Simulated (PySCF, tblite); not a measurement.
# C3H6O3S: deprotonation, NMR shifts, electronic excitations, part 2 of 4

tblite 0.8.0 and PySCF 2.14.0. Atoms count from 0. Earlier steps stand in the parts before.

### 9 Single point (C₃H₅O₃S−, C=CCO[S@@](=O)[O-]): PBE0-D3(BJ)/ma-def2-SVP

Geometry: PBE0-D3(BJ)/def2-SVP.

Job settings and geometry (Å):

```
{"job": {"kind": "sp", "xc": "PBE0", "basis": "ma-def2-SVP", "d3": "d3bj", "grid": 2}, "charge": -1, "multiplicity": 1}
O      1.615973    -1.477111    -1.717088
S      1.979380    -1.940729    -0.341866
O      1.024342    -2.977519     0.163764
C     -1.031678     1.782253    -0.099303
C     -0.272708     0.708425    -0.331677
C      0.143801    -0.309478     0.686669
O      1.520387    -0.511744     0.672682
H     -1.407749     2.001848     0.907914
H     -1.309080     2.481781    -0.894714
H      0.119410     0.487133    -1.331894
H     -0.185522     0.003279     1.699671
H     -0.370002    -1.273398     0.466829
```

What it wrote:

```text
coarse grid: 11240 points
cycle   1  E = -739.9510886920  dE =  1.116e+00  |g| = 1.132e+00  |ddm| = 4.365e+00
cycle   2  E = -739.3907764279  dE =  5.603e-01  |g| = 2.024e+00  |ddm| = 6.060e+00
cycle   3  E = -740.2023179617  dE = -8.115e-01  |g| = 2.154e-01  |ddm| = 4.996e+00
cycle   4  E = -740.2086479760  dE = -6.330e-03  |g| = 1.389e-01  |ddm| = 4.149e-01
cycle   5  E = -740.2122671742  dE = -3.619e-03  |g| = 2.630e-02  |ddm| = 1.703e-01
cycle   6  E = -740.2124256577  dE = -1.585e-04  |g| = 6.820e-03  |ddm| = 4.414e-02
cycle   7  E = -740.2124373535  dE = -1.170e-05  |g| = 2.281e-03  |ddm| = 1.155e-02
cycle   8  E = -740.2124385486  dE = -1.195e-06  |g| = 6.578e-04  |ddm| = 3.529e-03
final grid: 105856 points
cycle   9  E = -740.3127926219  dE = -2.037e-05  |g| = 1.006e-02  |ddm| = 7.597e-02
cycle  10  E = -740.3127717071  dE =  2.091e-05  |g| = 1.444e-02  |ddm| = 2.872e-02
cycle  11  E = -740.3128138512  dE = -4.214e-05  |g| = 1.614e-03  |ddm| = 1.699e-02
cycle  12  E = -740.3128144154  dE = -5.643e-07  |g| = 3.537e-04  |ddm| = 2.421e-03
cycle  13  E = -740.3128144319  dE = -1.647e-08  |g| = 2.187e-04  |ddm| = 6.151e-04
cycle  14  E = -740.3128144415  dE = -9.614e-09  |g| = 2.467e-05  |ddm| = 2.791e-04
converged SCF energy = -740.3128144415
```

Run time: 12 s. Hardware: 1 thread of Arm Neoverse N1, shared host; peak memory 0.62 GiB.

### 10 Single point (C₃H₆O₃S): PBE0-D3(BJ)/ma-def2-SVP in ethanol

Geometry: PBE0-D3(BJ)/def2-SVP.

Job settings and geometry (Å):

```
{"job": {"kind": "sp", "xc": "PBE0", "basis": "ma-def2-SVP", "d3": "d3bj", "grid": 2, "solvent": "ethanol"}, "charge": 0, "multiplicity": 1}
O      2.530094    -0.368152    -0.762423
S      1.466542    -0.353904     0.213348
O      1.724077    -0.564388     1.624031
C      0.358797     1.076715     0.037177
C     -0.974055     0.483206    -0.403404
C     -0.945340    -0.978561     0.043441
O      0.351855    -1.453511    -0.282238
H      0.332283     1.546367     1.029015
H      0.820072     1.756323    -0.689868
H     -1.829701     1.026883     0.021281
H     -1.053939     0.519415    -1.499653
H     -1.126899    -1.081862     1.128063
H     -1.663733    -1.605542    -0.499852
```

What it wrote:

```text
final grid: 111232 points
cycle   1  E = -740.8749216094  dE = -2.329e-03  |g| = 5.373e-02  |ddm| = 5.051e-01
cycle   2  E = -740.8740424075  dE =  8.792e-04  |g| = 8.795e-02  |ddm| = 1.496e-01
cycle   3  E = -740.8755350084  dE = -1.493e-03  |g| = 6.407e-03  |ddm| = 9.498e-02
cycle   4  E = -740.8755420188  dE = -7.010e-06  |g| = 3.290e-03  |ddm| = 1.176e-02
cycle   5  E = -740.8755440289  dE = -2.010e-06  |g| = 9.625e-04  |ddm| = 3.916e-03
cycle   6  E = -740.8755442084  dE = -1.795e-07  |g| = 2.932e-04  |ddm| = 1.957e-03
cycle   7  E = -740.8755442267  dE = -1.832e-08  |g| = 7.263e-05  |ddm| = 4.912e-04
cycle   8  E = -740.8755442278  dE = -1.041e-09  |g| = 2.527e-05  |ddm| = 9.756e-05
converged SCF energy = -740.8755442278
```

Run time: 14 s. Hardware: 1 thread of Arm Neoverse N1, shared host; peak memory 0.68 GiB.

### 11 Single point (C3H5O3S−, C=CCO[S@@](=O)[O-]): PBE0-D3(BJ)/ma-def2-SVP in ethanol

Geometry: PBE0-D3(BJ)/def2-SVP.

Job settings and geometry (Å):

```
{"job": {"kind": "sp", "xc": "PBE0", "basis": "ma-def2-SVP", "d3": "d3bj", "grid": 2, "solvent": "ethanol"}, "charge": -1, "multiplicity": 1}
O      1.615973    -1.477111    -1.717088
S      1.979380    -1.940729    -0.341866
O      1.024342    -2.977519     0.163764
C     -1.031678     1.782253    -0.099303
C     -0.272708     0.708425    -0.331677
C      0.143801    -0.309478     0.686669
O      1.520387    -0.511744     0.672682
H     -1.407749     2.001848     0.907914
H     -1.309080     2.481781    -0.894714
H      0.119410     0.487133    -1.331894
H     -0.185522     0.003279     1.699671
H     -0.370002    -1.273398     0.466829
```

What it wrote:

```text
final grid: 105856 points
cycle   1  E = -740.4020307204  dE = -2.686e-03  |g| = 5.179e-02  |ddm| = 7.057e-01
cycle   2  E = -740.4012264574  dE =  8.043e-04  |g| = 7.955e-02  |ddm| = 1.565e-01
cycle   3  E = -740.4027164246  dE = -1.490e-03  |g| = 5.049e-03  |ddm| = 7.833e-02
cycle   4  E = -740.4027219999  dE = -5.575e-06  |g| = 2.251e-03  |ddm| = 1.167e-02
cycle   5  E = -740.4027228405  dE = -8.406e-07  |g| = 1.539e-03  |ddm| = 5.055e-03
cycle   6  E = -740.4027232941  dE = -4.536e-07  |g| = 3.103e-04  |ddm| = 1.713e-03
cycle   7  E = -740.4027233177  dE = -2.365e-08  |g| = 4.222e-05  |ddm| = 5.496e-04
cycle   8  E = -740.4027233180  dE = -2.976e-10  |g| = 2.669e-05  |ddm| = 7.490e-05
converged SCF energy = -740.4027233180
```

It took 13 s on 1 thread of Arm Neoverse N1, shared host; peak memory 0.67 GiB.

### 12 Geometry optimisation with GFN2-xTB

This step treats C3H5O3S−, `O=[S@]1([O-])=CCCO1`.

Job settings and geometry (Å):

```
{"job": {"kind": "relax", "xc": "GFN2-xTB", "basis": "xTB"}, "charge": -1, "multiplicity": 1}
O      2.546300    -0.374300    -0.767700
S      1.455800    -0.345200     0.190300
O      1.741500    -0.572000     1.627200
C      0.356300     1.091300     0.016600
C     -0.977300     0.479400    -0.392100
C     -0.956300    -0.980300     0.034700
O      0.352300    -1.447700    -0.293200
H      0.831500     1.765300    -0.684800
H     -1.820700     1.020000     0.020100
H     -1.063300     0.516700    -1.494300
H     -1.133800    -1.085800     1.121200
H     -1.672200    -1.612300    -0.500000
```

What it wrote:

```text
step      E/eV     max force
  0    -669.02209    3.693
  1    -669.27580    1.320
  2    -669.37010    0.797
  3    -669.39608    0.559
  4    -669.41023    0.263
  5    -669.41454    0.135
  6    -669.41698    0.138
  7    -669.41984    0.174
  8    -669.42250    0.158
  9    -669.42395    0.087
 10    -669.42450    0.052
 11    -669.42483    0.058
 12    -669.42519    0.060
 13    -669.42554    0.057
 14    -669.42584    0.049
 15    -669.42606    0.041
 16    -669.42622    0.032
 17    -669.42634    0.027
 18    -669.42646    0.035
 19    -669.42662    0.050
 20    -669.42682    0.050
 21    -669.42704    0.043
 22    -669.42722    0.045
 23    -669.42739    0.037
 24    -669.42757    0.042
 25    -669.42780    0.040
 26    -669.42806    0.052
 27    -669.42831    0.066
 28    -669.42854    0.053
 29    -669.42870    0.036
 30    -669.42881    0.029
 31    -669.42888    0.026
 32    -669.42894    0.026
 33    -669.42901    0.021
 34    -669.42908    0.023
 35    -669.42915    0.025
 36    -669.42921    0.024
 37    -669.42929    0.026
 38    -669.42939    0.032
 39    -669.42955    0.039
 40    -669.42976    0.044
 41    -669.43000    0.048
 42    -669.43027    0.061
 43    -669.43064    0.078
 44    -669.43127    0.098
 45    -669.43224    0.110
 46    -669.43337    0.134
 47    -669.43461    0.136
 48    -669.43525    0.138
 49    -669.43672    0.167
 50    -669.43800    0.111
 51    -669.44023    0.110
 52    -669.44199    0.127
 53    -669.44424    0.184
 54    -669.44727    0.175
 55    -669.44373    0.465
 56    -669.45171    0.117
 57    -669.45412    0.129
 58    -669.45298    0.518
 59    -669.45958    0.100
 60    -669.46232    0.109
 61    -669.45585    0.554
 62    -669.46678    0.100
 63    -669.46939    0.123
 64    -669.46428    0.557
 65    -669.47549    0.141
 66    -669.47892    0.165
 67    -669.47646    0.573
 68    -669.48846    0.169
 69    -669.49334    0.180
 70    -669.49447    0.548
 71    -669.50733    0.146
 72    -669.51304    0.248
 73    -669.50847    0.602
 74    -669.52708    0.160
 75    -669.53368    0.198
 76    -669.53350    0.649
 77    -669.55068    0.265
 78    -669.55693    0.172
 79    -669.55815    0.508
 80    -669.56815    0.114
 81    -669.57059    0.117
 82    -669.57407    0.140
 83    -669.57543    0.086
 84    -669.57651    0.079
 85    -669.57743    0.088
 86    -669.57854    0.088
 87    -669.57992    0.088
 88    -669.58121    0.092
 89    -669.58208    0.078
 90    -669.58254    0.051
 91    -669.58279    0.042
 92    -669.58295    0.032
 93    -669.58303    0.021
 94    -669.58306    0.014
 95    -669.58308    0.009
```

Hardware: 1 thread of Arm Neoverse N1, shared host.

Relaxation path: (not every step is listed)

| step | energy from step 0 (eV) | largest force (eV/Å) |
| --- | --- | --- |
| 0 | 0.0000 | 3.6928 |
| 1 | -0.2537 | 1.3202 |
| 2 | -0.3480 | 0.7973 |
| 3 | -0.3740 | 0.5590 |
| 4 | -0.3881 | 0.2628 |
| 5 | -0.3924 | 0.1350 |
| 6 | -0.3949 | 0.1376 |
| 7 | -0.3977 | 0.1735 |
| 8 | -0.4004 | 0.1582 |
| 16 | -0.4041 | 0.0318 |
| 24 | -0.4055 | 0.0423 |
| 32 | -0.4068 | 0.0263 |
| 40 | -0.4077 | 0.0438 |
| 48 | -0.4132 | 0.1380 |
| 56 | -0.4296 | 0.1171 |
| 64 | -0.4422 | 0.5567 |
| 72 | -0.4909 | 0.2479 |
| 80 | -0.5461 | 0.1143 |
| 88 | -0.5591 | 0.0924 |
| 90 | -0.5604 | 0.0512 |
| 91 | -0.5607 | 0.0420 |
| 92 | -0.5609 | 0.0316 |
| 93 | -0.5609 | 0.0209 |
| 94 | -0.5610 | 0.0136 |
| 95 | -0.5610 | 0.0087 |

Close pairs (by a distance rule), those that changed most:

| bond | before (Å) | after (Å) | change (Å) |
| --- | --- | --- | --- |
| S1–O6 | 1.633 | 1.754 | +0.120 |
| S1–C3 | 1.817 | 1.738 | -0.079 |
| C5–O6 | 1.428 | 1.389 | -0.038 |
| C4–C5 | 1.521 | 1.555 | +0.034 |
| S1–O2 | 1.482 | 1.451 | -0.032 |
| C3–H7 | 1.083 | 1.101 | +0.018 |
| C4–H9 | 1.106 | 1.094 | -0.013 |
| C3–C4 | 1.523 | 1.511 | -0.012 |

The final coordinates are the input of the step that follows.

### 13 Vibrational analysis with GFN2-xTB

Job settings and geometry (Å):

```
{"job": {"kind": "ir", "xc": "GFN2-xTB", "basis": "xTB"}, "charge": -1, "multiplicity": 1}
O      2.659172    -0.524064    -0.341413
S      1.415606    -0.121319     0.293116
O      1.553101     0.131560     1.715138
C      0.450989     1.066456    -0.531452
C     -0.902757     0.549877    -0.102049
C     -0.905505    -1.001973    -0.203835
O      0.330211    -1.495199     0.196052
H      0.623121     0.806842    -1.587577
H     -1.046371     0.815590     0.949842
H     -1.724831     0.967948    -0.689748
H     -1.693323    -1.438073     0.430319
H     -1.099248    -1.302394    -1.250544
```

What it wrote:

```text
mode    cm-1     km/mol
  1      97.5      2.17
  2     197.8      1.20
  3     286.3      1.28
  4     358.5     16.99
  5     372.8     27.38
  6     409.3     20.63
  7     518.5    245.90
  8     538.2     66.64
  9     609.6    180.17
 10     718.3    134.09
 11     877.3     76.75
 12     906.3      5.82
 13     934.2      0.14
 14     981.9      5.62
 15    1072.2    141.02
 16    1089.6      4.71
 17    1105.2    429.32
 18    1170.3     76.73
 19    1179.8    229.20
 20    1189.5    248.54
 21    1251.1      2.72
 22    1302.1     15.80
 23    1312.2     12.77
 24    1473.4      3.14
 25    1498.2     12.80
 26    2770.2    111.74
 27    2824.4    228.66
 28    2836.4    129.56
 29    2931.3    132.91
 30    2944.4     84.73
ZPE 213.874  H(298)-E 233.703  G(298)-E 133.429 kJ/mol  S 336.32 J/(mol K)
```

Which atoms move in the most intense modes:

| cm⁻¹ | km/mol | atoms |
| --- | --- | --- |
| 518 | 245.9 | S1 40 %, C5 13 %, O6 11 % |
| 610 | 180.2 | O6 46 % |
| 718 | 134.1 | C3 44 %, S1 24 % |
| 1072 | 141.0 | C5 41 %, O6 31 %, H9 13 % |
| 1105 | 429.3 | O0 34 %, S1 31 %, O2 28 % |
| 1180 | 229.2 | H10 25 %, S1 22 %, O2 17 %, H9 11 % |
| 1190 | 248.5 | H10 20 %, S1 17 %, H11 15 %, O0 11 % |
| 2824 | 228.7 | H7 92 % |

### 14 Geometry optimisation at PBE0-D3(BJ)/def2-SVP

This step treats C₃H₅O₃S−, `O=[S@]1([O-])=CCCO1`.

The job, as its differences from that of step 13:

```diff
@@ -1,2 +1,2 @@
-{"job": {"kind": "ir", "xc": "GFN2-xTB", "basis": "xTB"}, "charge": -1, "multiplicity": 1}
+{"job": {"xc": "PBE0", "basis": "def2-SVP", "d3": "d3bj", "grid": 1, "kind": "geom"}, "charge": -1, "multiplicity": 1}
 O      2.659172    -0.524064    -0.341413
```

What it wrote:

```text
step   0  E = -740.22742354  max force = 0.023447
step   1  E = -740.23155878  max force = 0.005195
step   2  E = -740.23183933  max force = 0.002579
step   3  E = -740.23189689  max force = 0.000850
step   4  E = -740.23192052  max force = 0.000901
step   5  E = -740.23191841  max force = 0.002091
step   6  E = -740.23195888  max force = 0.001229
step   7  E = -740.23196940  max force = 0.000487
step   8  E = -740.23197136  max force = 0.000136
optimisation converged
```

Wall time 93 s (1 thread of Arm Neoverse N1, shared host); peak memory 0.56 GiB.

Step by step:

| step | energy from step 0 (eV) | largest force component (eV/Å) |
| --- | --- | --- |
| 0 | 0.0000 | 1.2057 |
| 1 | -0.1125 | 0.2671 |
| 2 | -0.1202 | 0.1326 |
| 3 | -0.1217 | 0.0437 |
| 4 | -0.1224 | 0.0463 |
| 5 | -0.1223 | 0.1075 |
| 6 | -0.1234 | 0.0632 |
| 7 | -0.1237 | 0.0250 |
| 8 | -0.1238 | 0.0070 |

Distances of close pairs at the start and the end, largest changes first:

| bond | before (Å) | after (Å) | change (Å) |
| --- | --- | --- | --- |
| S1–C3 | 1.738 | 1.684 | -0.054 |
| S1–O2 | 1.451 | 1.467 | +0.016 |
| S1–O6 | 1.754 | 1.768 | +0.014 |
| O0–S1 | 1.453 | 1.466 | +0.013 |
| C4–H8 | 1.094 | 1.106 | +0.011 |
| C4–H9 | 1.094 | 1.103 | +0.009 |
| C5–H11 | 1.106 | 1.114 | +0.008 |
| C5–H10 | 1.101 | 1.108 | +0.007 |

The next job starts from the end point, and lists it.

| at the end point | value |
| --- | --- |
| point group (found at 0.08 Å tolerance) | C1 |
| rotational constants (GHz, main isotopes) | 4.086, 2.163, 2.055 |

### 15 Single point (C₃H₅O₃S−, O=[S@]1([O-])=CCCO1): PBE0-D3(BJ)/ma-def2-SVP

Geometry: PBE0-D3(BJ)/def2-SVP.

Job settings and geometry (Å):

```
{"job": {"kind": "sp", "xc": "PBE0", "basis": "ma-def2-SVP", "d3": "d3bj", "grid": 2}, "charge": -1, "multiplicity": 1}
O      2.645710    -0.291795    -0.620326
S      1.463503     0.019649     0.188087
O      1.683084     0.232657     1.622491
C      0.338567     1.049491    -0.525524
C     -0.969372     0.465080    -0.041480
C     -0.837939    -1.083652    -0.124604
O      0.470059    -1.442815     0.201695
H      0.482346     0.927987    -1.611457
H     -1.158572     0.743661     1.011860
H     -1.828324     0.820902    -0.634491
H     -1.541572    -1.592494     0.564265
H     -1.087320    -1.414685    -1.158242
```

What it wrote:

```text
coarse grid: 11240 points
cycle   1  E = -739.9140559056  dE =  1.586e+00  |g| = 1.123e+00  |ddm| = 4.521e+00
cycle   2  E = -739.5175650276  dE =  3.965e-01  |g| = 1.844e+00  |ddm| = 4.234e+00
cycle   3  E = -740.1560186506  dE = -6.385e-01  |g| = 2.115e-01  |ddm| = 3.079e+00
cycle   4  E = -740.1660444743  dE = -1.003e-02  |g| = 7.287e-02  |ddm| = 4.084e-01
cycle   5  E = -740.1671804378  dE = -1.136e-03  |g| = 1.925e-02  |ddm| = 1.164e-01
cycle   6  E = -740.1672509362  dE = -7.050e-05  |g| = 7.603e-03  |ddm| = 3.383e-02
cycle   7  E = -740.1672617523  dE = -1.082e-05  |g| = 2.267e-03  |ddm| = 1.199e-02
cycle   8  E = -740.1672629659  dE = -1.214e-06  |g| = 3.709e-04  |ddm| = 4.962e-03
final grid: 105856 points
cycle   9  E = -740.2685098376  dE = -1.513e-05  |g| = 1.187e-02  |ddm| = 6.994e-02
cycle  10  E = -740.2684519399  dE =  5.790e-05  |g| = 2.000e-02  |ddm| = 3.975e-02
cycle  11  E = -740.2685401035  dE = -8.816e-05  |g| = 1.587e-03  |ddm| = 2.779e-02
cycle  12  E = -740.2685406873  dE = -5.838e-07  |g| = 2.819e-04  |ddm| = 2.653e-03
cycle  13  E = -740.2685407053  dE = -1.805e-08  |g| = 1.079e-04  |ddm| = 6.023e-04
cycle  14  E = -740.2685407073  dE = -1.967e-09  |g| = 4.725e-05  |ddm| = 1.678e-04
converged SCF energy = -740.2685407073
```

Run time: 13 s. Hardware: 1 thread of Arm Neoverse N1, shared host; peak memory 0.6 GiB.

### 16 Single point (C3H5O3S−, O=[S@]1([O-])=CCCO1): PBE0-D3(BJ)/ma-def2-SVP in ethanol

Geometry: PBE0-D3(BJ)/def2-SVP.

The job, as its differences from that of step 15:

```diff
@@ -1,2 +1,2 @@
-{"job": {"kind": "sp", "xc": "PBE0", "basis": "ma-def2-SVP", "d3": "d3bj", "grid": 2}, "charge": -1, "multiplicity": 1}
+{"job": {"kind": "sp", "xc": "PBE0", "basis": "ma-def2-SVP", "d3": "d3bj", "grid": 2, "solvent": "ethanol"}, "charge": -1, "multiplicity": 1}
 O      2.645710    -0.291795    -0.620326
```

What it wrote:

```text
final grid: 105856 points
cycle   1  E = -740.3603322682  dE = -3.562e-03  |g| = 4.092e-02  |ddm| = 7.620e-01
cycle   2  E = -740.3602998504  dE =  3.242e-05  |g| = 4.863e-02  |ddm| = 1.641e-01
cycle   3  E = -740.3607907784  dE = -4.909e-04  |g| = 7.913e-03  |ddm| = 5.662e-02
cycle   4  E = -740.3608022688  dE = -1.149e-05  |g| = 3.412e-03  |ddm| = 1.402e-02
cycle   5  E = -740.3608049398  dE = -2.671e-06  |g| = 8.807e-04  |ddm| = 6.531e-03
cycle   6  E = -740.3608050643  dE = -1.245e-07  |g| = 5.232e-04  |ddm| = 1.996e-03
cycle   7  E = -740.3608051197  dE = -5.542e-08  |g| = 9.327e-05  |ddm| = 8.150e-04
cycle   8  E = -740.3608051218  dE = -2.075e-09  |g| = 2.701e-05  |ddm| = 1.766e-04
converged SCF energy = -740.3608051218
```

It took 14 s on 1 thread of Arm Neoverse N1, shared host; peak memory 0.67 GiB.

### 17 Geometry optimisation with GFN2-xTB

This step treats C3H5O3S−, `O=S1(=O)CC[CH-]O1`.

Job settings and geometry (Å):

```
{"job": {"kind": "relax", "xc": "GFN2-xTB", "basis": "xTB"}, "charge": -1, "multiplicity": 1}
O      2.546300    -0.374300    -0.767700
S      1.455800    -0.345200     0.190300
O      1.741500    -0.572000     1.627200
C      0.356300     1.091300     0.016600
C     -0.977300     0.479400    -0.392100
C     -0.956300    -0.980300     0.034700
O      0.352300    -1.447700    -0.293200
H      0.343700     1.555400     1.034000
H      0.829100     1.749500    -0.691100
H     -1.839100     1.024200     0.026600
H     -1.060900     0.515400    -1.506500
H     -1.672200    -1.612300    -0.500000
```

What it wrote:

```text
step      E/eV     max force
  0    -668.17053    3.659
  1    -668.60002    1.598
  2    -668.70678    0.907
  3    -668.73513    0.603
  4    -668.75258    0.344
  5    -668.75964    0.208
  6    -668.76242    0.151
  7    -668.76387    0.127
  8    -668.76532    0.120
  9    -668.76626    0.095
 10    -668.76684    0.079
 11    -668.76736    0.084
 12    -668.76817    0.102
 13    -668.76944    0.144
 14    -668.77121    0.148
 15    -668.77337    0.155
 16    -668.77591    0.158
 17    -668.77887    0.155
 18    -668.78213    0.173
 19    -668.78541    0.176
 20    -668.78886    0.155
 21    -668.79322    0.205
 22    -668.79884    0.274
 23    -668.80520    0.271
 24    -668.81071    0.252
 25    -668.80790    0.688
 26    -668.81954    0.165
 27    -668.82396    0.143
 28    -668.82744    0.758
 29    -668.83807    0.127
 30    -668.84260    0.128
 31    -668.83795    0.539
 32    -668.84723    0.131
 33    -668.84894    0.124
 34    -668.85188    0.132
 35    -668.85317    0.109
 36    -668.85440    0.114
 37    -668.85521    0.109
 38    -668.85663    0.090
 39    -668.85777    0.093
 40    -668.85886    0.100
 41    -668.85986    0.097
 42    -668.86115    0.110
 43    -668.86301    0.125
 44    -668.86560    0.134
 45    -668.86857    0.134
 46    -668.87112    0.125
 47    -668.87343    0.184
 48    -668.87303    0.188
 49    -668.87747    0.151
 50    -668.87879    0.120
 51    -668.88044    0.115
 52    -668.88153    0.106
 53    -668.88363    0.099
 54    -668.88576    0.118
 55    -668.88798    0.131
 56    -668.89039    0.128
 57    -668.89446    0.204
 58    -668.90011    0.262
 59    -668.90451    0.250
 60    -668.90697    0.488
 61    -668.92282    0.313
 62    -668.93309    0.349
 63    -668.94752    0.415
 64    -668.94803    0.748
 65    -668.98738    0.575
 66    -668.99443    0.269
 67    -669.00874    0.192
 68    -669.01497    0.461
 69    -669.02470    0.268
 70    -669.03440    0.182
 71    -669.05623    0.348
 72    -669.06763    0.397
 73    -669.08033    0.346
 74    -669.09048    0.368
 75    -669.10238    0.395
 76    -669.10940    0.469
 77    -669.11631    0.258
 78    -669.12298    0.184
 79    -669.12724    0.154
 80    -669.13097    0.133
 81    -669.13266    0.146
 82    -669.13417    0.134
 83    -669.13548    0.072
 84    -669.13622    0.069
 85    -669.13658    0.049
 86    -669.13678    0.032
 87    -669.13693    0.030
 88    -669.13707    0.034
 89    -669.13726    0.030
 90    -669.13743    0.028
 91    -669.13754    0.018
 92    -669.13760    0.016
 93    -669.13763    0.012
 94    -669.13765    0.009
```

Relaxation path: (not every step is listed)

| step | energy from step 0 (eV) | largest force (eV/Å) |
| --- | --- | --- |
| 0 | 0.0000 | 3.6594 |
| 1 | -0.4295 | 1.5985 |
| 2 | -0.5362 | 0.9068 |
| 3 | -0.5646 | 0.6030 |
| 4 | -0.5820 | 0.3441 |
| 5 | -0.5891 | 0.2077 |
| 6 | -0.5919 | 0.1509 |
| 7 | -0.5933 | 0.1269 |
| 8 | -0.5948 | 0.1197 |
| 16 | -0.6054 | 0.1583 |
| 24 | -0.6402 | 0.2521 |
| 32 | -0.6767 | 0.1308 |
| 40 | -0.6883 | 0.0997 |
| 48 | -0.7025 | 0.1882 |
| 56 | -0.7199 | 0.1279 |
| 64 | -0.7775 | 0.7476 |
| 72 | -0.8971 | 0.3967 |
| 80 | -0.9604 | 0.1327 |
| 88 | -0.9665 | 0.0335 |
| 89 | -0.9667 | 0.0300 |
| 90 | -0.9669 | 0.0280 |
| 91 | -0.9670 | 0.0181 |
| 92 | -0.9671 | 0.0161 |
| 93 | -0.9671 | 0.0117 |
| 94 | -0.9671 | 0.0094 |

Close pairs (by a distance rule), those that changed most:

| bond | before (Å) | after (Å) | change (Å) |
| --- | --- | --- | --- |
| S1–O6 | 1.633 | 1.572 | -0.061 |
| C5–O6 | 1.428 | 1.464 | +0.037 |
| C3–H7 | 1.118 | 1.087 | -0.032 |
| S1–C3 | 1.817 | 1.847 | +0.029 |
| C5–H11 | 1.094 | 1.123 | +0.028 |
| S1–O2 | 1.482 | 1.455 | -0.027 |
| C4–H10 | 1.118 | 1.094 | -0.025 |
| C4–C5 | 1.521 | 1.539 | +0.018 |

The final coordinates are the input of the step that follows.

(Part 2 of 4 ends here.)
